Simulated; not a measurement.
# Alloy of AlN and BN (9 of 48 Al sites exchanged), 96 atoms, part 2 of 2

PAW.

### Step 3. Single point with r²SCAN

File in.yaml:

```yaml
crystal:
  lattice:
    - [9.341261, 0.000000, 0.000000]
    - [0.000000, 10.569830, 0.000000]
    - [0.000000, 0.000000, 9.540669]
  atoms:
    - { symbol: Al, position: [0.174823, 0.088738, 0.231924] }
    - { symbol: Al, position: [0.004984, 0.331020, 0.242135] }
    - { symbol: Al, position: [0.508155, 0.088737, 0.231926] }
    - { symbol: Al, position: [0.338320, 0.331020, 0.242136] }
    - { symbol: Al, position: [0.170488, 0.578205, 0.248653] }
    - { symbol: Al, position: [0.180449, 0.582159, 0.748159] }
    - { symbol: Al, position: [0.002500, 0.835738, 0.248682] }
    - { symbol: Al, position: [0.003749, 0.846375, 0.748906] }
    - { symbol: Al, position: [0.841488, 0.088739, 0.231921] }
    - { symbol: Al, position: [0.671653, 0.331020, 0.242136] }
    - { symbol: Al, position: [0.503820, 0.578205, 0.248653] }
    - { symbol: Al, position: [0.513782, 0.582158, 0.748160] }
    - { symbol: Al, position: [0.335832, 0.835736, 0.248681] }
    - { symbol: Al, position: [0.337084, 0.846372, 0.748907] }
    - { symbol: Al, position: [0.837154, 0.578206, 0.248652] }
    - { symbol: Al, position: [0.847117, 0.582162, 0.748160] }
    - { symbol: Al, position: [0.669165, 0.835736, 0.248683] }
    - { symbol: Al, position: [0.670412, 0.846372, 0.748905] }
    - { symbol: Al, position: [0.993632, 0.168996, 0.510798] }
    - { symbol: Al, position: [0.326968, 0.168996, 0.510799] }
    - { symbol: Al, position: [0.175883, 0.409431, 0.511293] }
    - { symbol: Al, position: [0.164692, 0.404881, 0.980224] }
    - { symbol: Al, position: [0.006103, 0.666999, 0.499325] }
    - { symbol: Al, position: [0.000517, 0.664413, 0.998565] }
    - { symbol: Al, position: [0.660300, 0.168996, 0.510797] }
    - { symbol: Al, position: [0.509216, 0.409431, 0.511295] }
    - { symbol: Al, position: [0.498026, 0.404883, 0.980223] }
    - { symbol: Al, position: [0.339436, 0.666998, 0.499325] }
    - { symbol: Al, position: [0.333849, 0.664414, 0.998564] }
    - { symbol: Al, position: [0.168745, 0.928167, 0.499106] }
    - { symbol: Al, position: [0.159311, 0.921730, 0.993762] }
    - { symbol: Al, position: [0.842550, 0.409431, 0.511295] }
    - { symbol: Al, position: [0.831359, 0.404882, 0.980220] }
    - { symbol: Al, position: [0.672768, 0.666997, 0.499325] }
    - { symbol: Al, position: [0.667182, 0.664414, 0.998565] }
    - { symbol: Al, position: [0.502078, 0.928166, 0.499105] }
    - { symbol: Al, position: [0.492646, 0.921730, 0.993762] }
    - { symbol: Al, position: [0.835411, 0.928167, 0.499105] }
    - { symbol: Al, position: [0.825977, 0.921729, 0.993764] }
    - { symbol: B, position: [0.181185, 0.078058, 0.771061] }
    - { symbol: B, position: [0.941121, 0.301794, 0.768374] }
    - { symbol: B, position: [0.514518, 0.078053, 0.771058] }
    - { symbol: B, position: [0.274457, 0.301794, 0.768374] }
    - { symbol: B, position: [0.847847, 0.078056, 0.771063] }
    - { symbol: B, position: [0.607790, 0.301791, 0.768372] }
    - { symbol: B, position: [0.035635, 0.177650, 0.991918] }
    - { symbol: B, position: [0.368971, 0.177651, 0.991920] }
    - { symbol: B, position: [0.702293, 0.177647, 0.991918] }
    - { symbol: N, position: [0.011291, 0.167754, 0.151534] }
    - { symbol: N, position: [0.928283, 0.176007, 0.700635] }
    - { symbol: N, position: [0.344624, 0.167754, 0.151536] }
    - { symbol: N, position: [0.261627, 0.176006, 0.700635] }
    - { symbol: N, position: [0.170819, 0.410729, 0.179470] }
    - { symbol: N, position: [0.213665, 0.412436, 0.705487] }
    - { symbol: N, position: [0.003702, 0.665157, 0.196333] }
    - { symbol: N, position: [0.012708, 0.674801, 0.695170] }
    - { symbol: N, position: [0.677954, 0.167753, 0.151536] }
    - { symbol: N, position: [0.594957, 0.176004, 0.700633] }
    - { symbol: N, position: [0.504153, 0.410730, 0.179470] }
    - { symbol: N, position: [0.546997, 0.412436, 0.705488] }
    - { symbol: N, position: [0.337035, 0.665157, 0.196332] }
    - { symbol: N, position: [0.346041, 0.674797, 0.695170] }
    - { symbol: N, position: [0.169315, 0.918227, 0.189418] }
    - { symbol: N, position: [0.170044, 0.945267, 0.701727] }
    - { symbol: N, position: [0.837486, 0.410730, 0.179468] }
    - { symbol: N, position: [0.880336, 0.412440, 0.705490] }
    - { symbol: N, position: [0.670368, 0.665157, 0.196332] }
    - { symbol: N, position: [0.679373, 0.674797, 0.695170] }
    - { symbol: N, position: [0.502649, 0.918225, 0.189419] }
    - { symbol: N, position: [0.503376, 0.945264, 0.701726] }
    - { symbol: N, position: [0.835983, 0.918225, 0.189420] }
    - { symbol: N, position: [0.836708, 0.945267, 0.701726] }
    - { symbol: N, position: [0.162608, 0.092426, 0.429975] }
    - { symbol: N, position: [0.128039, 0.086801, 0.920260] }
    - { symbol: N, position: [0.008323, 0.332042, 0.439031] }
    - { symbol: N, position: [0.995714, 0.304538, 0.922520] }
    - { symbol: N, position: [0.495942, 0.092425, 0.429974] }
    - { symbol: N, position: [0.461372, 0.086801, 0.920259] }
    - { symbol: N, position: [0.341657, 0.332041, 0.439032] }
    - { symbol: N, position: [0.329046, 0.304539, 0.922523] }
    - { symbol: N, position: [0.172386, 0.579591, 0.447553] }
    - { symbol: N, position: [0.167200, 0.578487, 0.943578] }
    - { symbol: N, position: [0.002208, 0.839386, 0.448119] }
    - { symbol: N, position: [0.993446, 0.834429, 0.943140] }
    - { symbol: N, position: [0.829275, 0.092425, 0.429972] }
    - { symbol: N, position: [0.794696, 0.086797, 0.920257] }
    - { symbol: N, position: [0.674990, 0.332042, 0.439032] }
    - { symbol: N, position: [0.662377, 0.304538, 0.922521] }
    - { symbol: N, position: [0.505718, 0.579590, 0.447553] }
    - { symbol: N, position: [0.500533, 0.578488, 0.943579] }
    - { symbol: N, position: [0.335541, 0.839385, 0.448118] }
    - { symbol: N, position: [0.326780, 0.834431, 0.943141] }
    - { symbol: N, position: [0.839053, 0.579591, 0.447553] }
    - { symbol: N, position: [0.833867, 0.578489, 0.943580] }
    - { symbol: N, position: [0.668875, 0.839384, 0.448120] }
    - { symbol: N, position: [0.660113, 0.834428, 0.943139] }
  symmetry: { detect: false }
kpoints:
  mp_grid: { grid: [1, 1, 1], shift: [0.25, 0.25, 0.25] }
hamiltonian:
  xc: r2scan
scf:
  occupations: { method: fermi_dirac, width: 0.01 }
output:
  forces: true
  eigenvalues: true
  populations: true
  eigenstates: { kpoints: [[0.25, 0.25, 0.25]], e_range: [-6.0, 6.0], localisation: true }
```

The run is started by

```console
dft run in.yaml --threads 4 --pin off --max-ram 38950MiB --runs-dir r --events-out ev --progress --plain --backend cuda --devices 0, --max-vram 37GiB
```

Log:

```text
Pseudopotentials: kind: paw
Functional definition: r2SCAN
  parameter k0 = 0.174
  parameter k1 = 0.065
  parameter a1 = 4.9479
  exchange = r2scan_x(k0 = k0, k1 = k1, a1 = a1)
  correlation = r2scan_c
Crystal: 96 atoms, lattice volume = 942.003 Å³
Basis set: ecut = 500 eV, 23895 PW (Γ), exchange–correlation on 288×320×288 points (64 copies of the dense FFT grid, shifted against one another)
Bands: 288, of which v1, the nominal top of the filled ones, is band 192 counted from 1 (191 counted from 0)
Symmetry: 1 space group operations
k-points: 1
Non-local potential: Al, projectors of the file, l = 0: 2, l = 1: 2, l = 2: 1
Non-local potential: B, projectors of the file, l = 0: 2, l = 1: 2, l = 2: 1
Non-local potential: N, projectors of the file, l = 0: 2, l = 1: 2, l = 2: 1
PAW form: soft (Blöchl's): semilocal exchange-correlation on the pseudo side does not see the compensation charge
PAW frozen core: Al, regenerated for the run's functional (the file was generated under x = pbe(κ = 0.804, μ = 0.2195149727645171), c = pbe(β = 0.06672455060314922))
PAW frozen core: B, regenerated for the run's functional (the file was generated under x = pbe(κ = 0.804, μ = 0.2195149727645171), c = pbe(β = 0.06672455060314922))
PAW frozen core: N, regenerated for the run's functional (the file was generated under x = pbe(κ = 0.804, μ = 0.2195149727645171), c = pbe(β = 0.06672455060314922))
PAW one-centre angular grid: Al, 302 points (default); XC on 160 Gauss nodes
PAW one-centre angular grid: B, 302 points (default); XC on 160 Gauss nodes
PAW one-centre angular grid: N, 302 points (default); XC on 160 Gauss nodes
Initial density: superposition of atomic densities (neutral atoms: chi_scale 0, normalization atom), corrected by the library's trained network
Initial wavefunctions: pseudopotential atomic-orbital guess
Functional: x = r2scan, c = r2scan; τ floored in thin density (d = 2e-4 eV/Å³)
SCF iter   1: F=—  HF=-41090.789713 eV  |F-HF|=—  |Δ(HF+E_count)|=         —  Δρ=7.99e-3  dr2=6.56e-1  dr2_τ=8.78e0  ethr=1.77e-3  ⟨swp⟩=6.0  Hψ=1326  notcnv=0  defer=50
preconditioner: auto → Resta (q_TF=auto, 2.349 Å⁻¹)  ε∞=3.7  [insulator: Δε(μ)=4.184 eV  Ē_g=14.502 eV  σ=0.010 eV  W_gap=1.00  n_scr=210 (ndim 8)  ℏωp=23.7 eV  f_vac=0.000  D(μ)=0.00/eV (n_scr^D=0)  ε∞_Penn≈3.7]
SCF iter   2: F=—  HF=-41094.116710 eV  |F-HF|=—  |Δ(HF+E_count)|=    3.33e0  Δρ=5.50e-3  dr2=2.18e-1  dr2_τ=7.33e-3  ethr=1.71e-4  ⟨swp⟩=3.0  Hψ=533  notcnv=0  defer=91
SCF iter   3: F=—  HF=-41094.088766 eV  |F-HF|=—  |Δ(HF+E_count)|=   2.79e-2  Δρ=1.45e-3  dr2=1.66e-2  dr2_τ=4.01e-3  ethr=5.67e-5  ⟨swp⟩=2.0  Hψ=341  notcnv=0  defer=91
SCF iter   4: F=—  HF=-41094.085594 eV  |F-HF|=—  |Δ(HF+E_count)|=   3.17e-3  Δρ=4.69e-4  dr2=1.67e-3  dr2_τ=5.62e-4  ethr=4.33e-6  ⟨swp⟩=2.0  Hψ=394  notcnv=0  defer=91
SCF iter   5: F=—  HF=-41094.086346 eV  |F-HF|=—  |Δ(HF+E_count)|=   7.52e-4  Δρ=1.61e-4  dr2=2.03e-4  dr2_τ=7.06e-6  ethr=4.36e-7  ⟨swp⟩=2.0  Hψ=341  notcnv=0  defer=91
SCF iter   6: F=—  HF=-41094.086381 eV  |F-HF|=—  |Δ(HF+E_count)|=   3.56e-5  Δρ=4.04e-5  dr2=1.33e-5  dr2_τ=1.11e-6  ethr=5.30e-8  ⟨swp⟩=2.0  Hψ=341  notcnv=0  defer=91
SCF iter   7: F=—  HF=-41094.086803 eV  |F-HF|=—  |Δ(HF+E_count)|=   4.22e-4  Δρ=8.66e-6  dr2=6.37e-7  dr2_τ=1.10e-7  ethr=3.47e-9  ⟨swp⟩=2.0  Hψ=480  notcnv=0  defer=91
SCF iter   8: F=-41094.086804 eV  HF=-41094.086804 eV  |F-HF|=1.16e-8  |Δ(HF+E_count)|=   1.29e-7  Δρ=1.76e-6  dr2=2.22e-8  dr2_τ=2.03e-9  ethr=2.60e-11  ⟨swp⟩=16.0  Hψ=1919  notcnv=0
SCF 1 converged in 8 iterations: F = -41094.086804 eV  dr2 = 2.22e-8
NSCF: frozen V_eff on 1 k-points
SCF converged after 8 iterations
Free energy (F): -41094.086804 eV
Harris-Foulkes:  -41094.086804 eV  (|F-HF|=1.16e-8)
Internal energy: -41094.086804 eV  (E = F + TS)
E sigma→0 (E₀):  -41094.086804 eV
Fermi energy:    10.033433 eV
--- Per-component energies (eV) ---
  E_band       = 462.814911
  E_kinetic    = 7901.557207
  E_local      = -11478.046527  (includes V_loc(G=0)·N_el)
  E_nonlocal   = 2624.100811
  E_hartree    = 4004.127633
  E_xc         = -4673.905454
  E_vxc        = -5781.522762  (∫ρ·V_xc dr)
  E_paw        = -25380.721305  (= ΣΔE_a)
  E_vpaw       = -1124.880929  (= ΣTr[D̂ρ^β])
  E_aug_tail   = 0.000853  (compensation charges beyond the density's cutoff)
  E_vtau       = 313.349223  (kinetic-family band-sum trace: ∫τ·v_τ [+ j·A + Jᵃ·Aᵃ] dr)
  E_ewald      = -14087.270729
  E_core_change = -3.929292  (= ΣΔE_core)
  E_smearing   = -0.000000  (= −TS)
  E_closure    = 0.000000  (closes the sum)
  Σ components = -41094.086804   (vs F -41094.086804, Δ=0.00e0)
--- Forces (eV/Å), atoms counted from 1 ---
  atom   1  Al    -0.03790458    -0.09004118    -0.01228309
  atom   2  Al     0.02280515     0.06254898    -0.01710046
  atom   3  Al    -0.03782778    -0.09020785    -0.01256854
  atom   4  Al     0.02242483     0.06251870    -0.01712159
  atom   5  Al     0.00383387     0.02885888     0.02142978
  atom   6  Al     0.03993763    -0.04370003     0.08038467
  atom   7  Al    -0.00014110    -0.01454844     0.01095635
  atom   8  Al    -0.00698429    -0.02157453     0.10379682
  atom   9  Al    -0.03764710    -0.09045649    -0.01209926
  atom  10  Al     0.02247779     0.06260165    -0.01723354
  atom  11  Al     0.00413282     0.02891557     0.02140416
  atom  12  Al     0.04012553    -0.04359959     0.08039273
  atom  13  Al    -0.00014190    -0.01409693     0.01089017
  atom  14  Al    -0.00735161    -0.02160048     0.10372552
  atom  15  Al     0.00403867     0.02876664     0.02154165
  atom  16  Al     0.04003966    -0.04367153     0.08047995
  atom  17  Al     0.00012070    -0.01422367     0.01085652
  atom  18  Al    -0.00603187    -0.02166002     0.10384225
  atom  19  Al    -0.07964936     0.07272808    -0.06095306
  atom  20  Al    -0.07977475     0.07268111    -0.06115385
  atom  21  Al     0.06325440     0.02404114     0.01855759
  atom  22  Al     0.02372753     0.05491923     0.01738703
  atom  23  Al     0.00807796    -0.00693262     0.06832752
  atom  24  Al    -0.00667807    -0.00142287     0.02762544
  atom  25  Al    -0.07938733     0.07263485    -0.06103962
  atom  26  Al     0.06321668     0.02403276     0.01833350
  atom  27  Al     0.02354192     0.05467153     0.01745614
  atom  28  Al     0.00807891    -0.00691253     0.06837632
  atom  29  Al    -0.00659834    -0.00160669     0.02762082
  atom  30  Al    -0.01270688     0.02894399    -0.00947340
  atom  31  Al    -0.04179742    -0.03913270     0.03254550
  atom  32  Al     0.06328729     0.02428567     0.01854883
  atom  33  Al     0.02358984     0.05474118     0.01760660
  atom  34  Al     0.00839475    -0.00697524     0.06839732
  atom  35  Al    -0.00648405    -0.00172147     0.02753662
  atom  36  Al    -0.01265752     0.02886494    -0.00962213
  atom  37  Al    -0.04178764    -0.03915466     0.03279705
  atom  38  Al    -0.01256982     0.02889283    -0.00939935
  atom  39  Al    -0.04170839    -0.03938305     0.03227934
  atom  40  B      0.07135528     0.11583530     0.04694063
  atom  41  B     -0.12439087    -0.00074453    -0.12002834
  atom  42  B      0.07103641     0.11682244     0.04740070
  atom  43  B     -0.12451704    -0.00061516    -0.12000444
  atom  44  B      0.07103909     0.11597734     0.04631142
  atom  45  B     -0.12504817    -0.00009796    -0.11979734
  atom  46  B      0.12918539    -0.01116639    -0.07637649
  atom  47  B      0.12855640    -0.01128819    -0.07659627
  atom  48  B      0.12942694    -0.01098094    -0.07650294
  atom  49  N     -0.00382257    -0.00116820     0.16253854
  atom  50  N     -0.00740965    -0.02367466    -0.06045087
  atom  51  N     -0.00341018    -0.00119152     0.16242999
  atom  52  N     -0.00809939    -0.02387351    -0.06017451
  atom  53  N     -0.01234242    -0.02425528     0.02139282
  atom  54  N     -0.01035514     0.03340533    -0.04471984
  atom  55  N     -0.00781867    -0.00583475    -0.04092906
  atom  56  N     -0.03005511     0.00340921    -0.07096283
  atom  57  N     -0.00353490    -0.00108904     0.16228582
  atom  58  N     -0.00789747    -0.02392223    -0.06039486
  atom  59  N     -0.01236306    -0.02435895     0.02127299
  atom  60  N     -0.01010277     0.03282174    -0.04468325
  atom  61  N     -0.00798712    -0.00602322    -0.04092742
  atom  62  N     -0.03008280     0.00384965    -0.07085588
  atom  63  N     -0.00511857     0.04960067    -0.03985934
  atom  64  N     -0.00013859    -0.16723207    -0.07167168
  atom  65  N     -0.01253017    -0.02439486     0.02131323
  atom  66  N     -0.01074809     0.03321851    -0.04507000
  atom  67  N     -0.00803639    -0.00598302    -0.04072155
  atom  68  N     -0.03012370     0.00369395    -0.07093503
  atom  69  N     -0.00535881     0.04988374    -0.03997842
  atom  70  N     -0.00027326    -0.16703089    -0.07174509
  atom  71  N     -0.00567246     0.05000770    -0.04011997
  atom  72  N     -0.00019791    -0.16752002    -0.07169957
  atom  73  N      0.03771071    -0.06851002     0.02415748
  atom  74  N     -0.03756010    -0.12343539     0.05721726
  atom  75  N     -0.02216346    -0.04507379     0.00650092
  atom  76  N     -0.00506101     0.13617660     0.11881583
  atom  77  N      0.03752214    -0.06858106     0.02441514
  atom  78  N     -0.03706255    -0.12369674     0.05733115
  atom  79  N     -0.02206520    -0.04488047     0.00632412
  atom  80  N     -0.00467084     0.13622262     0.11846558
  atom  81  N     -0.00299073     0.02630928    -0.03665635
  atom  82  N      0.01545590     0.00325883    -0.05797998
  atom  83  N      0.00680367     0.01776206    -0.03732954
  atom  84  N      0.03341879     0.03048126    -0.06016418
  atom  85  N      0.03749236    -0.06834257     0.02423257
  atom  86  N     -0.03720576    -0.12308806     0.05823006
  atom  87  N     -0.02205587    -0.04497868     0.00642923
  atom  88  N     -0.00460215     0.13601799     0.11851957
  atom  89  N     -0.00290689     0.02641022    -0.03673611
  atom  90  N      0.01538679     0.00326929    -0.05810029
  atom  91  N      0.00677431     0.01777543    -0.03721087
  atom  92  N      0.03342562     0.03002136    -0.06034360
  atom  93  N     -0.00312392     0.02630713    -0.03670540
  atom  94  N      0.01529976     0.00309266    -0.05827192
  atom  95  N      0.00654404     0.01789436    -0.03737834
  atom  96  N      0.03320582     0.03047381    -0.06013014
  max |Σ_I F_I| component: 3.36e-3 eV/Å
--- Band table (eV) ---
  k-point 0: bands = [... 180 lower levels ..., "6.5977", "6.6114", "6.7159", "6.7388", "6.7449", "6.9022", "6.9976", "7.0477", "7.1163", "7.3086", "7.3772", "8.0055", "12.0614", "12.1521", "12.5202", "12.6073", "12.7492", "12.9916", "13.0400", "13.1144", "13.1398", "13.2738", "13.2834", "13.4290", ... 84 higher levels ...]
--- Löwdin populations: 96 sites ---
  site symbol       q [e]
     0     Al      1.8352
     1     Al      1.8517
     2     Al      1.8352
     3     Al      1.8517
     4     Al      1.8378
     5     Al      1.8355
     6     Al      1.8289
     7     Al      1.8265
     8     Al      1.8352
     9     Al      1.8517
    10     Al      1.8378
    11     Al      1.8355
    12     Al      1.8289
    13     Al      1.8265
    14     Al      1.8378
    15     Al      1.8355
    16     Al      1.8289
    17     Al      1.8265
    18     Al      1.8349
    19     Al      1.8349
    20     Al      1.8334
    21     Al      1.7884
    22     Al      1.8431
    23     Al      1.8269
    24     Al      1.8349
    25     Al      1.8334
    26     Al      1.7884
    27     Al      1.8431
    28     Al      1.8269
    29     Al      1.8583
    30     Al      1.8128
    31     Al      1.8334
    32     Al      1.7884
    33     Al      1.8431
    34     Al      1.8269
    35     Al      1.8583
    36     Al      1.8128
    37     Al      1.8583
    38     Al      1.8128
    39      B      2.6028
    40      B      2.6087
    41      B      2.6028
    42      B      2.6087
    43      B      2.6028
    44      B      2.6087
    45      B      2.5986
    46      B      2.5986
    47      B      2.5986
    48      N      5.8641
    49      N      5.5967
    50      N      5.8641
    51      N      5.5967
    52      N      6.0859
    53      N      5.8169
    54      N      6.0936
    55      N      6.0887
    56      N      5.8641
    57      N      5.5967
    58      N      6.0859
    59      N      5.8170
    60      N      6.0936
    61      N      6.0887
    62      N      6.1008
    63      N      5.8691
    64      N      6.0859
    65      N      5.8169
    66      N      6.0936
    67      N      6.0887
    68      N      6.1008
    69      N      5.8691
    70      N      6.1008
    71      N      5.8691
    72      N      6.0699
    73      N      5.6012
    74      N      6.0847
    75      N      5.6615
    76      N      6.0699
    77      N      5.6012
    78      N      6.0848
    79      N      5.6615
    80      N      6.0862
    81      N      6.0981
    82      N      6.0834
    83      N      6.1029
    84      N      6.0699
    85      N      5.6012
    86      N      6.0847
    87      N      5.6615
    88      N      6.0862
    89      N      6.0981
    90      N      6.0834
    91      N      6.1029
    92      N      6.0862
    93      N      6.0981
    94      N      6.0834
    95      N      6.1029
  spilling = 0.008380 (of n_electrons = 384.000000)
```

Wall time 5.7 s (1 × NVIDIA H100 80GB HBM3 with 4 threads of AMD EPYC 7R13, shared host); peak host memory 2.9 GiB.

Spacing of the frontier levels at the single k point (¼, ¼, ¼): 4.06 eV (8.005 to 12.061 eV). This point lies off Γ, so the spacing can exceed the gap by much.

The states next to the gap (eigenstates.tsv), from the top filled level:

```tsv
level (eV)	spin	filling	atoms sharing it	main element	its share	largest atom
0.00	both	2.00	9.8	N	0.86	N54 (0.15)
4.06	both	0.00	42.5	B	0.38	–
4.15	both	0.00	26.3	B	0.41	–
4.51	both	0.00	48.7	Al	0.44	–
4.60	both	0.00	34.3	B	0.38	–
```

On these atoms r²SCAN leaves forces up to 0.18 eV/Å (on N72), as they were relaxed at another level of theory (and may have been on other k points).

### Step 4. Outcome

What follows sums up all 2 parts. Changes of volume or cell count from the first structure of part 1.

```
             level         time  top filled to lowest empty (eV)
PBEsol, relaxation   38 s (GPU)                             3.45
            r²SCAN  5.7 s (GPU)                             4.06
```

| quantity | value |
| --- | --- |
| relaxation | 19 recorded steps, 16.70 eV gained |
| largest shift | 0.75 Å (N50) |
| relaxed cell | a = 9.341 Å, b = 10.570 Å, c = 9.541 Å, α = 90.00°, β = 90.00°, γ = 90.00° |
| mean bonds | Al–N 1.891, B–N 1.503 Å |

Relaxation gains 16.70 eV, with shifts up to 0.75 Å (N50), while the volume changes by +3.8 %. The mean lengths of the listed bonds run from B–N 1.50 Å to Al–N 1.89 Å. With one k point the spacing samples only the states that fold onto it, so it can exceed the gap over the zone.
